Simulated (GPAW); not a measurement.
Crystal: WS.

```
CELL_PARAMETERS angstrom
3.00789 0.00000 0.00000
0.00000 3.00789 0.00000
0.00000 0.00000 3.00789
ATOMIC_POSITIONS crystal
W 0.50000 0.50000 0.50000
S 0.00000 0.00000 0.00000
```

The cell was built by a generator and needn't be a form met in nature.

| Property | Result |
| --- | --- |
| Program | GPAW 26.7.0 |
| Task | relaxation of cell and atoms |
| Functional | PBEsol |
| Dispersion | D4 |
| Potentials or basis | PAW data sets generated in the run's folder for this functional |
| Cutoff | 600 eV |
| Basis | pw |
| k mesh | 9 × 9 × 9 |
| Occupations | fermi-dirac, width 0.05 eV |
| Spin | no spin polarisation |

At the start: pressure -11.8 GPa; volume 13.61 Å³/atom.

**Question.** Where does the relaxation end?

**Answer.** Over 4 steps the energy falls by 23.2 meV/atom and the volume is 12.99 Å³/atom (-4.5 %); space group Pm-3m (No. 221, to 0.05 Å).

The path:
```tsv
step	energy change (eV)	largest force (eV/Å)	pressure (GPa)	volume (Å³)
1	0.0000	0.0000	-11.78	27.21
2	-0.0329	0.0000	-6.68	26.64
3	-0.0463	0.0000	0.46	25.93
4	-0.0464	0.0000	-0.02	25.98
```

Final structure:
```cif
data_structure
_symmetry_space_group_name_H-M 'P 1'
_symmetry_Int_Tables_number 1
_cell_length_a 2.9616
_cell_length_b 2.9616
_cell_length_c 2.9616
_cell_angle_alpha 90.000
_cell_angle_beta 90.000
_cell_angle_gamma 90.000
_cell_volume 25.98
loop_
_atom_site_label
_atom_site_type_symbol
_atom_site_fract_x
_atom_site_fract_y
_atom_site_fract_z
_atom_site_occupancy
W1 W 0.50000 0.50000 0.50000 1
S1 S 0.00000 0.00000 0.00000 1
```

Caveat: the real-space grid changes only in steps as the cell moves; pairwise dispersion overbinds metals, which lowers pressure and volume.

Time and hardware: the PBEsol+D4 cell relaxation behind this (2 atoms in its input) took 61 s of wall time on one thread of Arm Neoverse V1. The host was shared with other jobs, which can slow a run.
